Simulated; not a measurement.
# CH₄O₂Si with the probe Ag+: a probe moved round a molecule

How does the energy of CH₄O₂Si (SMILES O[SiH]1CO1) with the probe Ag+ change over two coordinates at once? A grid of runs gives the map.

Computed with an electronic-structure code. Level: RHF/def2-SVP.

### Step 1. The system as given

8 atoms, charge 0, spin multiplicity 1.

Atoms are counted from 1 here; the program's logs count them from 0.

Bond lengths: O1–Si2 1.664 Å, O1–H5 0.974 Å, Si2–C3 1.827 Å, Si2–O4 1.692 Å, Si2–H6 1.486 Å, C3–O4 1.504 Å, C3–H7 1.109 Å, C3–H8 1.109 Å. Angles: Si2–O1–H5 116.1°, O1–Si2–C3 126.4°, O1–Si2–O4 120.3°, O1–Si2–H6 105.4°, C3–Si2–O4 50.4°, C3–Si2–H6 125.3°, O4–Si2–H6 118.9°, Si2–C3–O4 60.1°, Si2–C3–H7 122.1°, Si2–C3–H8 123.3°, O4–C3–H7 113.0°, O4–C3–H8 113.1°, H7–C3–H8 112.0°, Si2–O4–C3 69.5°.

Geometry (Å):

| atom | x (Å) | y (Å) | z (Å) |
| --- | --- | --- | --- |
| O1 | -1.4225 | 1.2496 | -0.5441 |
| Si2 | 0.0123 | 0.7189 | 0.1117 |
| C3 | 0.5149 | -1.0204 | 0.3579 |
| O4 | 1.0653 | -0.2388 | -0.8031 |
| H5 | -1.9007 | 0.6100 | -1.1011 |
| H6 | 0.5617 | 1.8834 | 0.8530 |
| H7 | -0.1257 | -1.8699 | 0.0436 |
| H8 | 1.2948 | -1.3328 | 1.0820 |

This geometry comes from a loose relaxation at PBE in a small basis, which is not shown.

### Step 2. Relaxing the molecule

input.yaml

```yaml
crystal:
  periodic: [false, false, false]
  atoms:
    - { symbol: O, position_ang: [-1.422529, 1.249592, -0.544073] }
    - { symbol: Si, position_ang: [0.012349, 0.718936, 0.111658] }
    - { symbol: C, position_ang: [0.514893, -1.020435, 0.35795] }
    - { symbol: O, position_ang: [1.065255, -0.238778, -0.803075] }
    - { symbol: H, position_ang: [-1.900685, 0.609974, -1.101081] }
    - { symbol: H, position_ang: [0.561656, 1.883422, 0.853044] }
    - { symbol: H, position_ang: [-0.12571, -1.86987, 0.043569] }
    - { symbol: H, position_ang: [1.294772, -1.332842, 1.08202] }
basis:
  gaussian: { orbitals: def2-SVP }
hamiltonian:
  xc: hf
output:
  forces: true
relax:
  f_tol: 0.003
  max_steps: 120
```

On the command line:

```bash
> dft run input.yaml --threads 1 --pin off --max-ram 2560MiB --backend cpu --events-out ev --progress --plain --runs-dir out
```

Log (excerpt; [...] marks lines left out):

```text
Warning: RAYON_NUM_THREADS=1 ignored (pool sized by the plan → 1); use --threads N
[...]
Functional definition: HF
[...]
831 factors; integrals over basis functions are off by at most 3.0e-4 eV
[...]
mean field -13023.96198076 eV, -478.6217748344 hartree, gradient 2.7e-5 eV, S^2 0.000000; 0 other end points of the search recorded, 0 dependent functions left out
[...]
reference -13023.96198076 eV, -478.6217748344 hartree; 20, 20 occupied and 60, 60 virtual orbitals, 831 factors
relax step   1: F+E_penalty+E_count = -13023.96198076 eV  Δ(F+E_penalty+E_count) = +0.000e0 eV  max|allowed force component| = 1.672e0 eV/Å  Δτ_max = 0.0000 Å  (35 SCF iters, accepted)
[...]
relax step   3: F+E_penalty+E_count = -13024.10241415 eV  Δ(F+E_penalty+E_count) = -2.670e-2 eV  max|allowed force component| = 1.463e-1 eV/Å  Δτ_max = 0.0302 Å  (34 SCF iters, accepted)
[...]
relax step   5: F+E_penalty+E_count = -13024.10622473 eV  Δ(F+E_penalty+E_count) = -1.750e-3 eV  max|allowed force component| = 5.933e-2 eV/Å  Δτ_max = 0.0164 Å  (33 SCF iters, accepted)
[...]
relax step   7: F+E_penalty+E_count = -13024.10675132 eV  Δ(F+E_penalty+E_count) = -6.197e-5 eV  max|allowed force component| = 1.782e-2 eV/Å  Δτ_max = 0.0107 Å  (34 SCF iters, accepted)
[...]
relax step   9: F+E_penalty+E_count = -13024.10682840 eV  Δ(F+E_penalty+E_count) = -7.944e-6 eV  max|allowed force component| = 4.112e-3 eV/Å  Δτ_max = 0.0020 Å  (23 SCF iters, accepted)
[...]
relax step  10: F+E_penalty+E_count = -13024.10682972 eV  Δ(F+E_penalty+E_count) = -1.312e-6 eV  max|allowed force component| = 2.639e-3 eV/Å  Δτ_max = 0.0006 Å  (21 SCF iters, accepted)
831 factors; integrals over basis functions are off by at most 2.9e-4 eV
mean field -13024.10682972 eV, -478.6270979354 hartree, gradient 3.0e-5 eV, S^2 0.000000; 1 other end points of the search recorded, 0 dependent functions left out
[...]
reference -13024.10682972 eV, -478.6270979354 hartree; 20, 20 occupied and 60, 60 virtual orbitals, 831 factors
Total energy: -13024.10682972 eV, -478.6270979354 hartree
Atom 0 at    -1.400378     1.196821    -0.530629 Å, force    -0.000363     0.000366    -0.000030 eV/Å
Atom 1 at     0.017354     0.713246     0.106132 Å, force    -0.000225    -0.000228    -0.000816 eV/Å
Atom 2 at     0.504357    -1.003885     0.366801 Å, force     0.000259    -0.002639     0.001969 eV/Å
Atom 3 at     1.018709    -0.236123    -0.780363 Å, force     0.001077     0.000987    -0.000615 eV/Å
Atom 4 at    -1.884950     0.639457    -1.119946 Å, force    -0.000045    -0.000067    -0.000035 eV/Å
Atom 5 at     0.562840     1.842305     0.848787 Å, force     0.000163     0.000252     0.000416 eV/Å
Atom 6 at    -0.109771    -1.846154     0.056481 Å, force    -0.000449     0.000435     0.000285 eV/Å
Atom 7 at     1.291840    -1.305668     1.052748 Å, force    -0.000417     0.000895    -0.001173 eV/Å
Dipole moment:    -0.348477    -0.083665     0.189517 e Å
```

Run time: 5.9 s. Hardware: 1 thread of AMD EPYC 9R45 (Zen 5), shared host; peak memory 0.16 GiB.

Relaxation path:

| step | energy from step 1 (eV) | largest force component (eV/Å) |
| --- | --- | --- |
| 1 | 0.0000 | 1.6723 |
| 2 | -0.1137 | 0.7378 |
| 3 | -0.1404 | 0.1463 |
| 4 | -0.1425 | 0.1385 |
| 5 | -0.1442 | 0.0593 |
| 6 | -0.1447 | 0.0221 |
| 7 | -0.1448 | 0.0178 |
| 8 | -0.1448 | 0.0062 |
| 9 | -0.1448 | 0.0041 |
| 10 | -0.1448 | 0.0026 |

Close pairs (by a distance rule), those that changed most:

| bond | before (Å) | after (Å) | change (Å) |
| --- | --- | --- | --- |
| Si2–O4 | 1.692 | 1.640 | -0.052 |
| O1–Si2 | 1.664 | 1.628 | -0.037 |
| C3–O4 | 1.504 | 1.473 | -0.031 |
| O1–H5 | 0.974 | 0.945 | -0.029 |
| Si2–H6 | 1.486 | 1.457 | -0.028 |
| Si2–C3 | 1.827 | 1.804 | -0.023 |
| C3–H8 | 1.109 | 1.087 | -0.022 |
| C3–H7 | 1.109 | 1.088 | -0.022 |

### Step 3. The part Ag+ alone, at the geometry typed

input.yaml

```yaml
crystal:
  periodic: [false, false, false]
  atoms:
    - { symbol: Ag, position_ang: [0.0, 0.0, 0.0] }
total_charge: 1
basis:
  gaussian: { orbitals: def2-SVP }
hamiltonian:
  xc: hf
```

On the command line:

```bash
> dft run input.yaml --threads 1 --pin off --max-ram 2560MiB --backend cpu --events-out ev --progress --plain --runs-dir out
```

Log:

```text
Warning: RAYON_NUM_THREADS=1 ignored (pool sized by the plan → 1); use --threads N
Engine: dft, x86_64-unknown-linux-gnu
[... 1 set-up line as earlier in the session ...]
  exchange = exact_x
  correlation = 0
225 factors; integrals over basis functions are off by at most 2.4e-4 eV
mean field evaluation 1: about -3964.7073 eV, gradient 4.3e1 eV
mean field evaluation 2: about -3964.7119 eV, gradient 4.3e1 eV
mean field evaluation 4: about -3968.7877 eV, gradient 3.2e-1 eV
mean field evaluation 8: about -3968.7925 eV, gradient 2.7e-5 eV
mean field -3968.79248033 eV, -145.8504335079 hartree, gradient 1.7e-5 eV, S^2 0.000000; 0 other end points of the search recorded, 0 dependent functions left out
reference -3968.79248033 eV, -145.8504335079 hartree; 9, 9 occupied and 22, 22 virtual orbitals, 225 factors
Total energy: -3968.79248033 eV, -145.8504335079 hartree
```

Run time: 0.94 s. Hardware: 1 thread of AMD EPYC 9R45 (Zen 5), shared host; peak memory 0.076 GiB.

### Step 4. Plan of the scan

The probe is moved over the plane through the molecule's long axis and the normal of its main plane (x and y are the axes of that plane, centred on the molecule).

The axes are (1) x of the probe's Ag atom: 19 values from −5.4 Å; (2) z of the probe's Ag atom: 19 values from −5.4 Å.

Nothing else is relaxed (molecule and probe rigid). Energies count from molecule and probe far apart, each relaxed in its own basis (no counterpoise correction). Points are written as (first, second).

The probe Ag+ moves over a plane: the plane through the molecule's long axis and the normal of its main plane. The molecule is turned into the frame of its main axes, as the inputs below show.

Below, 3 of the grid's runs; all are launched alike.

### Step 5. Point (1.2 Å, −3.6 Å)

input.yaml

```yaml
crystal:
  periodic: [false, false, false]
  atoms:
    - { symbol: O, position_ang: [1.775401, 0.04815, -0.261835] }
    - { symbol: Si, position_ang: [0.349423, 0.04706, 0.522931] }
    - { symbol: C, position_ang: [-1.202887, 0.675224, -0.147447] }
    - { symbol: O, position_ang: [-0.921938, -0.770434, -0.113649] }
    - { symbol: H, position_ang: [1.811781, 0.033924, -1.205886] }
    - { symbol: H, position_ang: [0.641653, -0.067264, 1.946096] }
    - { symbol: H, position_ang: [-1.298566, 1.052455, -1.16303] }
    - { symbol: H, position_ang: [-2.054958, 0.948472, 0.469834] }
    - { symbol: Ag, position_ang: [1.2, 0.0, -3.6] }
total_charge: 1
basis:
  gaussian: { orbitals: def2-SVP }
hamiltonian:
  xc: hf
output:
  forces: true
```

On the command line:

```bash
> dft run input.yaml --threads 1 --pin off --max-ram 2560MiB --backend cpu --events-out ev --progress --plain --runs-dir out
```

Log (excerpt; [...] marks lines left out):

```text
Warning: RAYON_NUM_THREADS=1 ignored (pool sized by the plan → 1); use --threads N
[...]
[... 1 set-up line as earlier in the session ...]
[...]
1104 factors; integrals over basis functions are off by at most 1.2e-3 eV
[...]
mean field -16992.49550877 eV, -624.4626920202 hartree, gradient 2.9e-5 eV, S^2 0.000000; 0 other end points of the search recorded, 0 dependent functions left out
[...]
reference -16992.49550877 eV, -624.4626920202 hartree; 29, 29 occupied and 82, 82 virtual orbitals, 1104 factors
Total energy: -16992.49550877 eV, -624.4626920202 hartree
Atom 0 at     1.775401     0.048150    -0.261835 Å, force     0.365781    -0.042464    -0.992344 eV/Å
Atom 1 at     0.349423     0.047060     0.522931 Å, force    -0.751655     0.026240     1.289310 eV/Å
Atom 2 at    -1.202887     0.675224    -0.147447 Å, force     0.107831     0.000144    -0.018423 eV/Å
Atom 3 at    -0.921938    -0.770434    -0.113649 Å, force     0.271416    -0.033533    -0.468581 eV/Å
Atom 4 at     1.811781     0.033924    -1.205886 Å, force     0.203860     0.027414     0.696028 eV/Å
Atom 5 at     0.641653    -0.067264     1.946096 Å, force     0.059929     0.010985    -0.134134 eV/Å
Atom 6 at    -1.298566     1.052455    -1.163030 Å, force    -0.140277     0.048740    -0.062177 eV/Å
Atom 7 at    -2.054958     0.948472     0.469834 Å, force     0.062810     0.046744    -0.045405 eV/Å
Atom 8 at     1.200000     0.000000    -3.600000 Å, force    -0.179694    -0.084269    -0.264274 eV/Å
Dipole moment:     0.578946     0.347231    -1.534498 e Å
```

Run time: 1.3 s. Hardware: 1 thread of AMD EPYC 9R45 (Zen 5), shared host; peak memory 0.22 GiB.

On the map this point reads 0.40 eV.

### Step 6. Grid point (4.2 Å, 0.6 Å)

Changes to input.yaml since step 5:

```diff
@@ -11,3 +11,3 @@
     - { symbol: H, position_ang: [-2.054958, 0.948472, 0.469834] }
-    - { symbol: Ag, position_ang: [1.2, 0.0, -3.6] }
+    - { symbol: Ag, position_ang: [4.2, 0.0, 0.6] }
 total_charge: 1
```

On the command line:

```bash
> dft run input.yaml --threads 1 --pin off --max-ram 2560MiB --backend cpu --events-out ev --progress --plain --runs-dir out
```

Log (excerpt; [...] marks lines left out):

```text
Warning: RAYON_NUM_THREADS=1 ignored (pool sized by the plan → 1); use --threads N
[...]
[... 1 set-up line as earlier in the session ...]
[...]
1104 factors; integrals over basis functions are off by at most 1.2e-3 eV
[...]
mean field -16993.60715057 eV, -624.5035441028 hartree, gradient 4.5e-5 eV, S^2 0.000000; 0 other end points of the search recorded, 0 dependent functions left out
[...]
reference -16993.60715057 eV, -624.5035441028 hartree; 29, 29 occupied and 82, 82 virtual orbitals, 1104 factors
Total energy: -16993.60715057 eV, -624.5035441028 hartree
Atom 0 at     1.775401     0.048150    -0.261835 Å, force     2.086442    -0.094533    -0.198961 eV/Å
Atom 1 at     0.349423     0.047060     0.522931 Å, force    -2.403020     0.017586     0.619502 eV/Å
Atom 2 at    -1.202887     0.675224    -0.147447 Å, force     0.073285     0.044688    -0.116890 eV/Å
Atom 3 at    -0.921938    -0.770434    -0.113649 Å, force     0.579846     0.078533     0.085950 eV/Å
Atom 4 at     1.811781     0.033924    -1.205886 Å, force    -0.313048     0.010754    -0.326698 eV/Å
Atom 5 at     0.641653    -0.067264     1.946096 Å, force     0.284535    -0.051102    -0.029837 eV/Å
Atom 6 at    -1.298566     1.052455    -1.163030 Å, force     0.010059    -0.012801     0.030616 eV/Å
Atom 7 at    -2.054958     0.948472     0.469834 Å, force     0.089378     0.014167     0.027004 eV/Å
Atom 8 at     4.200000     0.000000     0.600000 Å, force    -0.407476    -0.007293    -0.090686 eV/Å
Dipole moment:     1.586790     0.364047     0.060631 e Å
```

It took 1.1 s on 1 thread of AMD EPYC 9R45 (Zen 5), shared host; peak memory 0.21 GiB.

Energy on the map's scale: −0.71 eV.

### Step 7. Grid point (−3.0 Å, −3.0 Å)

Changes to input.yaml since step 6:

```diff
@@ -11,3 +11,3 @@
     - { symbol: H, position_ang: [-2.054958, 0.948472, 0.469834] }
-    - { symbol: Ag, position_ang: [4.2, 0.0, 0.6] }
+    - { symbol: Ag, position_ang: [-3.0, 0.0, -3.0] }
 total_charge: 1
```

On the command line:

```bash
> dft run input.yaml --threads 1 --pin off --max-ram 2560MiB --backend cpu --events-out ev --progress --plain --runs-dir out
```

Log (excerpt; [...] marks lines left out):

```text
Warning: RAYON_NUM_THREADS=1 ignored (pool sized by the plan → 1); use --threads N
[...]
[... 1 set-up line as earlier in the session ...]
[...]
1104 factors; integrals over basis functions are off by at most 1.4e-3 eV
[...]
mean field -16993.22996356 eV, -624.4896827359 hartree, gradient 1.0e-5 eV, S^2 0.000000; 0 other end points of the search recorded, 0 dependent functions left out
[...]
reference -16993.22996356 eV, -624.4896827359 hartree; 29, 29 occupied and 82, 82 virtual orbitals, 1104 factors
Total energy: -16993.22996356 eV, -624.4896827359 hartree
Atom 0 at     1.775401     0.048150    -0.261835 Å, force    -0.568225     0.052850    -0.023814 eV/Å
Atom 1 at     0.349423     0.047060     0.522931 Å, force     1.118684    -0.065031     0.466864 eV/Å
Atom 2 at    -1.202887     0.675224    -0.147447 Å, force    -0.332741    -0.245047     0.202289 eV/Å
Atom 3 at    -0.921938    -0.770434    -0.113649 Å, force    -0.494654     0.010045    -0.498793 eV/Å
Atom 4 at     1.811781     0.033924    -1.205886 Å, force     0.199802    -0.000603    -0.006842 eV/Å
Atom 5 at     0.641653    -0.067264     1.946096 Å, force    -0.157740     0.073754    -0.096531 eV/Å
Atom 6 at    -1.298566     1.052455    -1.163030 Å, force     0.116561     0.240997    -0.323424 eV/Å
Atom 7 at    -2.054958     0.948472     0.469834 Å, force     0.019549     0.052409     0.027717 eV/Å
Atom 8 at    -3.000000     0.000000    -3.000000 Å, force     0.098764    -0.119373     0.252535 eV/Å
Dipole moment:    -1.000089     0.317789    -1.247910 e Å
```

Run time: 1.1 s. Hardware: 1 thread of AMD EPYC 9R45 (Zen 5), shared host; peak memory 0.22 GiB.

That is −0.33 eV from the zero.

### Step 8. Energy over the grid

287 points were computed, and 74 have no value (skipped by design, atoms too close, or no result). Energies in eV, from molecule and probe far apart, each relaxed in its own basis (no counterpoise correction); the table lists every other line.

```csv
"z of the probe's Ag atom (Å) ↓, x of the probe's Ag atom (Å) →",−5.4,−4.2,−3.0,−1.8,−0.6,0.6,1.8,3.0,4.2,5.4
5.4,−0.03,−0.03,−0.03,−0.03,−0.04,−0.05,−0.04,−0.03,−0.03,−0.02
4.2,−0.05,−0.06,−0.06,−0.08,−0.14,−0.19,−0.17,−0.10,−0.07,−0.05
3.0,−0.09,−0.12,−0.18,−0.19,0.46,–,0.41,−0.27,−0.17,−0.09
1.8,−0.14,−0.26,−0.20,1.64,–,–,–,−0.45,−0.41,−0.18
0.6,−0.19,−0.41,–,–,–,–,–,–,−0.71,−0.24
−0.6,−0.21,−0.47,1.19,–,–,–,–,–,−0.49,−0.18
−1.8,−0.17,−0.36,−0.50,–,5.50,–,–,–,−0.04,−0.03
−3.0,−0.12,−0.20,−0.33,−0.33,−0.11,0.38,0.94,0.50,0.18,0.08
−4.2,−0.08,−0.10,−0.12,−0.09,0.03,0.22,0.32,0.28,0.18,0.10
−5.4,−0.04,−0.04,−0.03,0.00,0.06,0.14,0.18,0.17,0.13,0.09
```

On the same grid, charge on the probe (e):

| z of the probe's Ag atom (Å) ↓, x of the probe's Ag atom (Å) → | −5.4 | −4.2 | −3.0 | −1.8 | −0.6 | 0.6 | 1.8 | 3.0 | 4.2 | 5.4 |
| --- | --- | --- | --- | --- | --- | --- | --- | --- | --- | --- |
| 5.4 | 1.00 | 1.00 | 1.00 | 1.00 | 0.99 | 0.99 | 0.99 | 1.00 | 1.00 | 1.00 |
| 4.2 | 1.00 | 1.00 | 0.99 | 0.99 | 0.97 | 0.95 | 0.97 | 0.99 | 0.99 | 1.00 |
| 3.0 | 1.00 | 0.99 | 0.98 | 0.94 | 0.84 | – | 0.88 | 0.95 | 0.98 | 0.99 |
| 1.8 | 0.99 | 0.97 | 0.90 | 0.82 | – | – | – | 0.87 | 0.96 | 0.99 |
| 0.6 | 0.99 | 0.94 | – | – | – | – | – | – | 0.91 | 0.98 |
| −0.6 | 0.99 | 0.94 | 0.79 | – | – | – | – | – | 0.90 | 0.97 |
| −1.8 | 0.99 | 0.97 | 0.86 | – | 0.87 | – | – | – | 0.94 | 0.98 |
| −3.0 | 1.00 | 0.99 | 0.96 | 0.91 | 0.90 | 0.90 | 0.94 | 0.95 | 0.98 | 0.99 |
| −4.2 | 1.00 | 1.00 | 0.99 | 0.98 | 0.98 | 0.98 | 0.99 | 0.99 | 1.00 | 1.00 |
| −5.4 | 1.00 | 1.00 | 1.00 | 1.00 | 1.00 | 1.00 | 1.00 | 1.00 | 1.00 | 1.00 |

### Step 9. Outcome

| quantity | value |
| --- | --- |
| lowest point | (4.2 Å, 0.6 Å) [nearest 1 O at 2.57 Å], −0.71 eV |
| highest computed point (blank points may lie higher) | (−0.6 Å, −1.8 Å), 6.20 eV above the lowest |
| charge on the probe (e) | 0.72 at (0.0 Å, −1.8 Å) to 1.00 at (−5.4 Å, −5.4 Å); 0.91 at the lowest point |
| time for the whole task | 5.8 min on 1 thread, shared host |

What this shows: The lowest computed point is at (4.2 Å, 0.6 Å) [nearest 1 O at 2.57 Å], −0.71 eV from molecule and probe far apart, each relaxed in its own basis (no counterpoise correction). The grid is coarse, so the lowest point of the scanned range may lie between grid points; coordinates that were held can hide deeper minima. The highest computed point, (−0.6 Å, −1.8 Å) [nearest 1 H at 1.41 Å], lies 6.20 eV above the lowest. Between some neighbouring points the energy changes steeply, from close contacts of the rigid frames or a change of state; the map doesn't tell which. No counterpoise correction was made, so wells between separate parts tend to come out somewhat too deep.
